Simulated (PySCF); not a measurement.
# C₃H₇BO: core binding energies at several levels of theory, part 2 of 3

PySCF 2.14.0. Atoms count from 0. The steps go on from the part before.

## Step 6: Core holes by ΔSCF: PBE, X2C

What the job is given:

```
{"job": {"kind": "xps", "xc": "PBE"}, "charge": 0, "multiplicity": 1}
B      0.552873     1.034368     0.971869
C      0.573914    -0.224268     0.071378
C      1.762958    -0.853413    -0.099369
O     -0.499718    -0.765113    -0.555756
C     -1.743206    -0.134664    -0.427809
H     -0.448745     1.659355     1.222154
H      1.603137     1.393982     1.444346
H      2.658978    -0.462009     0.380750
H      1.844304    -1.756644    -0.713917
H     -2.451968    -0.711264    -1.037717
H     -2.100567    -0.124614     0.617029
H     -1.723072     0.905917    -0.796206
```

With the program's defaults for keys left out, this is: delta-SCF UKS PBE, pcX-2 on the ionised atom, pcseg-1 elsewhere, spin-free X2C.

What it wrote:

```text
ground state, core basis on atom 0 (B), 136 functions
  cycle   1  E = -218.26349940  |g| = 5.18e-01
  cycle   2  E = -218.12127780  |g| = 9.91e-01
  cycle   3  E = -218.31608445  |g| = 2.09e-01
  cycle   4  E = -218.32380998  |g| = 9.87e-02
  cycle   5  E = -218.32607894  |g| = 4.93e-02
  cycle   6  E = -218.32690874  |g| = 6.45e-03
  cycle   7  E = -218.32691860  |g| = 2.65e-03
  cycle   8  E = -218.32691980  |g| = 4.37e-04
  E(ground) = -218.32731627 Eh
hole in B 1s of atom 0
  cycle   1  E = -210.73958738  |g| = 1.17e+00
  cycle   2  E = -208.82043458  |g| = 2.16e+00
  cycle   3  E = -210.92218360  |g| = 7.36e-01
  cycle   4  E = -211.04713715  |g| = 5.31e-01
  cycle   5  E = -211.17623131  |g| = 7.82e-02
  cycle   6  E = -211.17414923  |g| = 1.08e-01
  cycle   7  E = -211.18152994  |g| = 4.69e-02
  cycle   8  E = -211.18248164  |g| = 2.37e-02
  cycle   9  E = -211.18295436  |g| = 1.02e-02
  cycle  10  E = -211.18301191  |g| = 4.15e-03
  cycle  11  E = -211.18301908  |g| = 1.72e-03
  cycle  12  E = -211.18302021  |g| = 8.59e-04
  cycle  13  E = -211.18302188  |g| = 7.79e-05
  E(ion) = -211.18344581 Eh   <S^2> = 1.2392   hole on atom = 1.000   binding energy = 194.395 eV
ground state, core basis on atom 1 (C), 136 functions
  cycle   1  E = -218.33704572  |g| = 7.50e-02
  cycle   2  E = -218.33669893  |g| = 4.54e-02
  cycle   3  E = -218.33648292  |g| = 5.23e-02
  cycle   4  E = -218.33704546  |g| = 2.10e-02
  cycle   5  E = -218.33718548  |g| = 2.26e-03
  cycle   6  E = -218.33718690  |g| = 5.93e-04
  cycle   7  E = -218.33718693  |g| = 1.11e-04
  E(ground) = -218.33755207 Eh
hole in C 1s of atom 1
  cycle   1  E = -207.08292229  |g| = 1.53e+00
  cycle   2  E = -205.51440227  |g| = 2.39e+00
  cycle   3  E = -207.46805072  |g| = 6.00e-01
  cycle   4  E = -207.45301835  |g| = 5.94e-01
  cycle   5  E = -207.64089519  |g| = 1.25e-01
  cycle   6  E = -207.64529580  |g| = 5.92e-02
  cycle   7  E = -207.64685802  |g| = 1.37e-02
  cycle   8  E = -207.64693883  |g| = 6.15e-03
  cycle   9  E = -207.64696396  |g| = 1.38e-03
  cycle  10  E = -207.64696891  |g| = 7.67e-04
  cycle  11  E = -207.64697050  |g| = 3.83e-04
  E(ion) = -207.64730901 Eh   <S^2> = 0.7745   hole on atom = 1.000   binding energy = 290.896 eV
ground state, core basis on atom 2 (C), 136 functions
  cycle   1  E = -218.33417762  |g| = 7.60e-02
  cycle   2  E = -218.33276746  |g| = 7.31e-02
  cycle   3  E = -218.33206900  |g| = 8.55e-02
  cycle   4  E = -218.33427762  |g| = 1.92e-02
  cycle   5  E = -218.33435546  |g| = 1.67e-03
  cycle   6  E = -218.33435784  |g| = 6.56e-04
  cycle   7  E = -218.33435728  |g| = 1.80e-04
  E(ground) = -218.33473435 Eh
hole in C 1s of atom 2
  cycle   1  E = -207.11478956  |g| = 1.52e+00
  cycle   2  E = -205.66081606  |g| = 2.26e+00
  cycle   3  E = -207.48491290  |g| = 7.15e-01
  cycle   4  E = -207.49806143  |g| = 7.04e-01
  cycle   5  E = -207.69814573  |g| = 8.89e-02
  cycle   6  E = -207.70067835  |g| = 4.92e-02
  cycle   7  E = -207.70173076  |g| = 1.13e-02
  cycle   8  E = -207.70179143  |g| = 3.77e-03
  cycle   9  E = -207.70179890  |g| = 1.30e-03
  cycle  10  E = -207.70179988  |g| = 4.03e-04
  E(ion) = -207.70217947 Eh   <S^2> = 0.7750   hole on atom = 1.000   binding energy = 289.327 eV
ground state, core basis on atom 3 (O), 136 functions
  cycle   1  E = -218.36215584  |g| = 1.14e-01
  cycle   2  E = -218.36006006  |g| = 9.65e-02
  cycle   3  E = -218.35783191  |g| = 1.28e-01
  cycle   4  E = -218.36227068  |g| = 2.31e-02
  cycle   5  E = -218.36241418  |g| = 1.36e-03
  cycle   6  E = -218.36241437  |g| = 5.31e-04
  cycle   7  E = -218.36241420  |g| = 2.14e-04
  E(ground) = -218.36272405 Eh
hole in O 1s of atom 3
  cycle   1  E = -197.76790245  |g| = 2.25e+00
  cycle   2  E = -196.47971609  |g| = 2.71e+00
  cycle   3  E = -198.35647184  |g| = 7.00e-01
  cycle   4  E = -198.37367244  |g| = 6.21e-01
  cycle   5  E = -198.58694479  |g| = 1.18e-01
  cycle   6  E = -198.59296548  |g| = 3.50e-02
  cycle   7  E = -198.59374031  |g| = 1.23e-02
  cycle   8  E = -198.59381742  |g| = 2.47e-03
  cycle   9  E = -198.59382134  |g| = 3.98e-04
  E(ion) = -198.59408015 Eh   <S^2> = 0.7568   hole on atom = 1.000   binding energy = 537.932 eV
ground state, core basis on atom 4 (C), 136 functions
  cycle   1  E = -218.33421999  |g| = 8.50e-02
  cycle   2  E = -218.33263173  |g| = 1.02e-01
  cycle   3  E = -218.33392358  |g| = 5.48e-02
  cycle   4  E = -218.33423615  |g| = 3.48e-02
  cycle   5  E = -218.33461659  |g| = 4.03e-03
  cycle   6  E = -218.33462048  |g| = 4.75e-04
  E(ground) = -218.33483647 Eh
hole in C 1s of atom 4
  cycle   1  E = -207.07817708  |g| = 1.52e+00
  cycle   2  E = -204.44469932  |g| = 2.56e+00
  cycle   3  E = -206.75939037  |g| = 1.35e+00
  cycle   4  E = -207.48646860  |g| = 5.58e-01
  cycle   5  E = -207.56385608  |g| = 3.31e-01
  cycle   6  E = -207.60473087  |g| = 1.86e-01
  cycle   7  E = -207.62260468  |g| = 4.30e-02
  cycle   8  E = -207.62365876  |g| = 1.00e-02
  cycle   9  E = -207.62370714  |g| = 3.35e-03
  cycle  10  E = -207.62371503  |g| = 6.67e-04
  cycle  11  E = -207.62371562  |g| = 1.43e-04
  E(ion) = -207.62392631 Eh   <S^2> = 0.7619   hole on atom = 1.000   binding energy = 291.459 eV
```

Wall time 16 s (1 thread of Arm Neoverse V2, shared host); peak memory 0.5 GiB.

Binding energies by hole, beside the orbital energy of the ground state; the difference holds orbital relaxation and, for a density functional, its self-interaction error:

| hole | stands for | environment | ΔSCF (eV) | −ε (eV) | ⟨S²⟩ |
| --- | --- | --- | --- | --- | --- |
| B1s on B0 | B0 | boron bonded to C, 2 H | 194.39 (doubtful) | 177.1 | 1.239 |
| C1s on C1 | C1 | alkene carbon bearing oxygen | 290.90 | 270.4 | 0.775 |
| C1s on C2 | C2 | β carbon of an enol-ether or enamine type C=C | 289.33 | 269.4 | 0.775 |
| O1s on O3 | O3 | ether oxygen | 537.93 | 511.4 | 0.757 |
| C1s on C4 | C4 | methyl carbon bonded to O | 291.46 | 270.4 | 0.762 |

Doubtful: the ion did not converge, its hole moved, or its ⟨S²⟩ is well above 0.75.

## Step 7: Core-electron binding energies: HF, X2C

Settings changed since step 6:

```diff
@@ -1,2 +1,2 @@
-{"job": {"kind": "xps", "xc": "PBE"}, "charge": 0, "multiplicity": 1}
+{"job": {"kind": "xps", "xc": "HF"}, "charge": 0, "multiplicity": 1}
 B      0.552873     1.034368     0.971869
```

With the program's defaults for keys left out, this is: delta-SCF UKS HF, pcX-2 on the ionised atom, pcseg-1 elsewhere, spin-free X2C.

What it wrote:

```text
ground state, core basis on atom 0 (B), 136 functions
  cycle   1  E = -217.14260567  |g| = 5.10e-01
  cycle   2  E = -217.21059582  |g| = 2.28e-01
  cycle   3  E = -217.22143344  |g| = 7.24e-02
  cycle   4  E = -217.22280520  |g| = 1.45e-02
  cycle   5  E = -217.22287035  |g| = 3.26e-03
  cycle   6  E = -217.22287521  |g| = 1.13e-03
  cycle   7  E = -217.22287584  |g| = 4.16e-04
  E(ground) = -217.22287584 Eh
hole in B 1s of atom 0
  cycle   1  E = -209.61403547  |g| = 1.14e+00
  cycle   2  E = -209.77894098  |g| = 7.11e-01
  cycle   3  E = -210.00268295  |g| = 2.11e-01
  cycle   4  E = -210.02661400  |g| = 4.36e-02
  cycle   5  E = -210.02914113  |g| = 2.63e-02
  cycle   6  E = -210.03172422  |g| = 2.67e-02
  cycle   7  E = -210.03259208  |g| = 2.75e-02
  cycle   8  E = -210.02678570  |g| = 1.78e-02
  cycle   9  E = -210.02501065  |g| = 1.05e-02
  cycle  10  E = -210.02504657  |g| = 5.45e-03
  cycle  11  E = -210.02512837  |g| = 2.27e-03
  cycle  12  E = -210.02514396  |g| = 1.23e-03
  cycle  13  E = -210.02514692  |g| = 7.81e-04
  cycle  14  E = -210.02514838  |g| = 4.12e-04
  E(ion) = -210.02514838 Eh   <S^2> = 0.7975   hole on atom = 1.000   binding energy = 195.860 eV
ground state, core basis on atom 1 (C), 136 functions
  cycle   1  E = -217.23614031  |g| = 3.18e-02
  cycle   2  E = -217.23628716  |g| = 6.26e-03
  cycle   3  E = -217.23629815  |g| = 3.18e-03
  cycle   4  E = -217.23630064  |g| = 5.49e-04
  cycle   5  E = -217.23630084  |g| = 1.87e-04
  E(ground) = -217.23630084 Eh
hole in C 1s of atom 1
  cycle   1  E = -205.95754876  |g| = 1.50e+00
  cycle   2  E = -206.24031439  |g| = 9.20e-01
  cycle   3  E = -206.51539153  |g| = 1.42e-01
  cycle   4  E = -206.52490906  |g| = 3.66e-02
  cycle   5  E = -206.52626019  |g| = 2.26e-02
  cycle   6  E = -206.52770355  |g| = 1.76e-02
  cycle   7  E = -206.52911587  |g| = 1.48e-02
  cycle   8  E = -206.53061715  |g| = 1.29e-02
  cycle   9  E = -206.53216505  |g| = 7.75e-03
  cycle  10  E = -206.53282790  |g| = 3.51e-03
  cycle  11  E = -206.53282596  |g| = 1.98e-03
  cycle  12  E = -206.53284842  |g| = 9.83e-04
  cycle  13  E = -206.53284997  |g| = 4.12e-04
  E(ion) = -206.53284997 Eh   <S^2> = 1.0665   hole on atom = 1.000   binding energy = 291.256 eV
ground state, core basis on atom 2 (C), 136 functions
  cycle   1  E = -217.23149501  |g| = 2.61e-02
  cycle   2  E = -217.23156536  |g| = 7.10e-03
  cycle   3  E = -217.23157583  |g| = 3.52e-03
  cycle   4  E = -217.23157874  |g| = 4.67e-04
  E(ground) = -217.23157874 Eh
hole in C 1s of atom 2
  cycle   1  E = -205.98494707  |g| = 1.49e+00
  cycle   2  E = -206.29813809  |g| = 9.00e-01
  cycle   3  E = -206.56540644  |g| = 1.29e-01
  cycle   4  E = -206.57410669  |g| = 4.83e-02
  cycle   5  E = -206.57570338  |g| = 2.42e-02
  cycle   6  E = -206.57701937  |g| = 1.58e-02
  cycle   7  E = -206.57773795  |g| = 1.10e-02
  cycle   8  E = -206.57834874  |g| = 8.31e-03
  cycle   9  E = -206.57889647  |g| = 4.09e-03
  cycle  10  E = -206.57903641  |g| = 1.60e-03
  cycle  11  E = -206.57904800  |g| = 5.74e-04
  cycle  12  E = -206.57904892  |g| = 2.12e-04
  E(ion) = -206.57904892 Eh   <S^2> = 0.9136   hole on atom = 1.000   binding energy = 289.870 eV
ground state, core basis on atom 3 (O), 136 functions
  cycle   1  E = -217.26465673  |g| = 3.97e-02
  cycle   2  E = -217.26482197  |g| = 9.74e-03
  cycle   3  E = -217.26483839  |g| = 5.39e-03
  cycle   4  E = -217.26484446  |g| = 5.07e-04
  cycle   5  E = -217.26484457  |g| = 2.13e-04
  E(ground) = -217.26484457 Eh
hole in O 1s of atom 3
  cycle   1  E = -196.67799454  |g| = 2.21e+00
  cycle   2  E = -197.18455695  |g| = 1.19e+00
  cycle   3  E = -197.49415775  |g| = 1.15e-01
  cycle   4  E = -197.49843093  |g| = 2.59e-02
  cycle   5  E = -197.49886168  |g| = 1.31e-02
  cycle   6  E = -197.49905553  |g| = 5.94e-03
  cycle   7  E = -197.49909793  |g| = 1.98e-03
  cycle   8  E = -197.49910453  |g| = 1.03e-03
  cycle   9  E = -197.49910826  |g| = 8.68e-04
  cycle  10  E = -197.49911186  |g| = 8.33e-04
  cycle  11  E = -197.49911624  |g| = 8.13e-04
  cycle  12  E = -197.49913586  |g| = 7.21e-04
  cycle  13  E = -197.49917664  |g| = 5.13e-04
  cycle  14  E = -197.49918572  |g| = 3.22e-04
  E(ion) = -197.49918572 Eh   <S^2> = 0.7874   hole on atom = 1.000   binding energy = 537.851 eV
ground state, core basis on atom 4 (C), 136 functions
  cycle   1  E = -217.23147391  |g| = 4.04e-02
  cycle   2  E = -217.23163142  |g| = 2.27e-02
  cycle   3  E = -217.23172041  |g| = 3.07e-03
  cycle   4  E = -217.23172253  |g| = 4.79e-04
  E(ground) = -217.23172253 Eh
hole in C 1s of atom 4
  cycle   1  E = -205.94651141  |g| = 1.48e+00
  cycle   2  E = -206.30371255  |g| = 7.52e-01
  cycle   3  E = -206.48220705  |g| = 1.19e-01
  cycle   4  E = -206.48789686  |g| = 3.58e-02
  cycle   5  E = -206.48870457  |g| = 1.85e-02
  cycle   6  E = -206.48929757  |g| = 1.12e-02
  cycle   7  E = -206.48962547  |g| = 5.04e-03
  cycle   8  E = -206.48969163  |g| = 2.10e-03
  cycle   9  E = -206.48970043  |g| = 9.29e-04
  cycle  10  E = -206.48970222  |g| = 5.45e-04
  cycle  11  E = -206.48970288  |g| = 2.63e-04
  E(ion) = -206.48970288 Eh   <S^2> = 0.7951   hole on atom = 1.000   binding energy = 292.305 eV
```

Run time: 15 s. Hardware: 1 thread of Arm Neoverse V2, shared host; peak memory 0.43 GiB.

Binding energies by hole, beside the orbital energy of the ground state; the difference holds orbital relaxation and, for a density functional, its self-interaction error:

| hole | stands for | environment | ΔSCF (eV) | −ε (eV) | ⟨S²⟩ |
| --- | --- | --- | --- | --- | --- |
| B1s on B0 | B0 | boron bonded to C, 2 H | 195.86 | 207.1 | 0.798 |
| C1s on C1 | C1 | alkene carbon bearing oxygen | 291.26 (doubtful) | 306.9 | 1.067 |
| C1s on C2 | C2 | β carbon of an enol-ether or enamine type C=C | 289.87 (doubtful) | 306.0 | 0.914 |
| O1s on O3 | O3 | ether oxygen | 537.85 | 560.2 | 0.787 |
| C1s on C4 | C4 | methyl carbon bonded to O | 292.31 | 307.1 | 0.795 |

Doubtful: the ion did not converge, its hole moved, or its ⟨S²⟩ is well above 0.75.

## Step 8: X-ray photoelectron lines: SCAN, X2C

Settings changed since step 7:

```diff
@@ -1,2 +1,2 @@
-{"job": {"kind": "xps", "xc": "HF"}, "charge": 0, "multiplicity": 1}
+{"job": {"kind": "xps", "basis": "pcX-1"}, "charge": 0, "multiplicity": 1}
 B      0.552873     1.034368     0.971869
```

Level: delta-SCF UKS SCAN, pcX-1 on the ionised atom, pcseg-1 elsewhere, spin-free X2C.

What it wrote:

```text
ground state, core basis on atom 0 (B), 115 functions
  cycle   1  E = -218.43829076  |g| = 4.71e-01
  cycle   2  E = -218.37089023  |g| = 7.54e-01
  cycle   3  E = -218.48520227  |g| = 1.38e-01
  cycle   4  E = -218.48892780  |g| = 4.29e-02
  cycle   5  E = -218.48906256  |g| = 3.59e-02
  cycle   6  E = -218.48950274  |g| = 5.13e-03
  cycle   7  E = -218.48950755  |g| = 1.69e-03
  cycle   8  E = -218.48950861  |g| = 3.83e-04
  E(ground) = -218.50054116 Eh
hole in B 1s of atom 0
  cycle   1  E = -210.88325788  |g| = 1.15e+00
  cycle   2  E = -209.33050669  |g| = 1.94e+00
  cycle   3  E = -211.06910613  |g| = 6.94e-01
  cycle   4  E = -211.26100000  |g| = 3.38e-01
  cycle   5  E = -211.31371186  |g| = 7.85e-02
  cycle   6  E = -211.31767345  |g| = 6.77e-02
  cycle   7  E = -211.32139358  |g| = 4.76e-02
  cycle   8  E = -211.32318210  |g| = 2.09e-02
  cycle   9  E = -211.32364748  |g| = 7.61e-03
  cycle  10  E = -211.32368286  |g| = 1.73e-03
  cycle  11  E = -211.32368569  |g| = 8.21e-04
  cycle  12  E = -211.32368559  |g| = 5.97e-04
  cycle  13  E = -211.32368656  |g| = 2.06e-04
  E(ion) = -211.33395021 Eh   <S^2> = 1.4096   hole on atom = 1.000   binding energy = 195.013 eV
ground state, core basis on atom 1 (C), 115 functions
  cycle   1  E = -218.49105935  |g| = 3.13e-02
  cycle   2  E = -218.49070012  |g| = 4.66e-02
  cycle   3  E = -218.49117758  |g| = 1.27e-02
  cycle   4  E = -218.49120790  |g| = 8.49e-03
  cycle   5  E = -218.49123035  |g| = 1.23e-03
  cycle   6  E = -218.49122929  |g| = 3.67e-04
  E(ground) = -218.50129167 Eh
hole in C 1s of atom 1
  cycle   1  E = -207.20293263  |g| = 1.51e+00
  cycle   2  E = -206.13208854  |g| = 2.07e+00
  cycle   3  E = -207.62569254  |g| = 5.45e-01
  cycle   4  E = -207.65835362  |g| = 4.37e-01
  cycle   5  E = -207.76425767  |g| = 1.23e-01
  cycle   6  E = -207.76960202  |g| = 4.52e-02
  cycle   7  E = -207.77058634  |g| = 1.11e-02
  cycle   8  E = -207.77074487  |g| = 7.32e-03
  cycle   9  E = -207.77085530  |g| = 5.39e-03
  cycle  10  E = -207.77097275  |g| = 4.31e-03
  cycle  11  E = -207.77105557  |g| = 2.85e-03
  cycle  12  E = -207.77108657  |g| = 1.26e-03
  cycle  13  E = -207.77109051  |g| = 5.15e-04
  cycle  14  E = -207.77109190  |g| = 3.69e-04
  E(ion) = -207.77900233 Eh   <S^2> = 0.8537   hole on atom = 1.000   binding energy = 291.768 eV
ground state, core basis on atom 2 (C), 115 functions
  cycle   1  E = -218.49087195  |g| = 5.79e-02
  cycle   2  E = -218.48658879  |g| = 1.34e-01
  cycle   3  E = -218.49158900  |g| = 1.86e-02
  cycle   4  E = -218.49169058  |g| = 5.83e-03
  cycle   5  E = -218.49169646  |g| = 2.21e-03
  cycle   6  E = -218.49169775  |g| = 6.71e-04
  cycle   7  E = -218.49169862  |g| = 1.90e-04
  E(ground) = -218.50151359 Eh
hole in C 1s of atom 2
  cycle   1  E = -207.23874497  |g| = 1.50e+00
  cycle   2  E = -206.21329526  |g| = 1.99e+00
  cycle   3  E = -207.63831232  |g| = 6.70e-01
  cycle   4  E = -207.72208082  |g| = 5.16e-01
  cycle   5  E = -207.82713746  |g| = 8.13e-02
  cycle   6  E = -207.82945084  |g| = 2.99e-02
  cycle   7  E = -207.82993874  |g| = 7.11e-03
  cycle   8  E = -207.82998839  |g| = 5.00e-03
  cycle   9  E = -207.83000864  |g| = 2.25e-03
  cycle  10  E = -207.83001859  |g| = 1.13e-03
  cycle  11  E = -207.83002043  |g| = 2.66e-04
  E(ion) = -207.83872847 Eh   <S^2> = 0.8009   hole on atom = 1.000   binding energy = 290.149 eV
ground state, core basis on atom 3 (O), 115 functions
  cycle   1  E = -218.49179095  |g| = 4.58e-02
  cycle   2  E = -218.48880294  |g| = 1.03e-01
  cycle   3  E = -218.49224546  |g| = 1.31e-02
  cycle   4  E = -218.49228813  |g| = 6.67e-03
  cycle   5  E = -218.49229542  |g| = 1.78e-03
  cycle   6  E = -218.49229685  |g| = 3.12e-04
  E(ground) = -218.49990725 Eh
hole in O 1s of atom 3
  cycle   1  E = -197.87319218  |g| = 2.22e+00
  cycle   2  E = -197.13974567  |g| = 2.32e+00
  cycle   3  E = -198.52348739  |g| = 6.08e-01
  cycle   4  E = -198.56216788  |g| = 4.64e-01
  cycle   5  E = -198.68668485  |g| = 7.82e-02
  cycle   6  E = -198.68960523  |g| = 2.02e-02
  cycle   7  E = -198.68985106  |g| = 6.52e-03
  cycle   8  E = -198.68987224  |g| = 2.22e-03
  cycle   9  E = -198.68987488  |g| = 5.16e-04
  cycle  10  E = -198.68987411  |g| = 1.26e-04
  E(ion) = -198.69811878 Eh   <S^2> = 0.7612   hole on atom = 1.000   binding energy = 538.834 eV
ground state, core basis on atom 4 (C), 115 functions
  cycle   1  E = -218.49076800  |g| = 3.31e-02
  cycle   2  E = -218.49055227  |g| = 4.34e-02
  cycle   3  E = -218.49096535  |g| = 7.65e-03
  cycle   4  E = -218.49096764  |g| = 6.72e-03
  cycle   5  E = -218.49097852  |g| = 1.84e-03
  cycle   6  E = -218.49098051  |g| = 3.36e-04
  E(ground) = -218.50010824 Eh
hole in C 1s of atom 4
  cycle   1  E = -207.20028068  |g| = 1.50e+00
  cycle   2  E = -205.74279097  |g| = 2.13e+00
  cycle   3  E = -207.49327105  |g| = 7.24e-01
  cycle   4  E = -207.63754023  |g| = 4.69e-01
  cycle   5  E = -207.72802514  |g| = 1.77e-01
  cycle   6  E = -207.74144320  |g| = 9.66e-02
  cycle   7  E = -207.74625003  |g| = 1.78e-02
  cycle   8  E = -207.74638990  |g| = 9.80e-03
  cycle   9  E = -207.74645266  |g| = 3.83e-03
  cycle  10  E = -207.74646591  |g| = 1.61e-03
  cycle  11  E = -207.74646975  |g| = 6.32e-04
  cycle  12  E = -207.74646918  |g| = 1.62e-04
  E(ion) = -207.75468005 Eh   <S^2> = 0.7718   hole on atom = 1.000   binding energy = 292.398 eV
```

It took 22 s on 1 thread of Arm Neoverse V2, shared host; peak memory 0.39 GiB.

The holes in one table. −ε is the ground-state orbital energy:

| hole | stands for | environment | ΔSCF (eV) | −ε (eV) | ⟨S²⟩ |
| --- | --- | --- | --- | --- | --- |
| B1s on B0 | B0 | boron bonded to C, 2 H | 195.01 (doubtful) | 180.0 | 1.410 |
| C1s on C1 | C1 | alkene carbon bearing oxygen | 291.77 (doubtful) | 274.8 | 0.854 |
| C1s on C2 | C2 | β carbon of an enol-ether or enamine type C=C | 290.15 | 273.8 | 0.801 |
| O1s on O3 | O3 | ether oxygen | 538.83 | 517.1 | 0.761 |
| C1s on C4 | C4 | methyl carbon bonded to O | 292.40 | 274.9 | 0.772 |

Doubtful: the ion did not converge, its hole moved, or its ⟨S²⟩ is well above 0.75.

(Continued in part 3 of 3.)
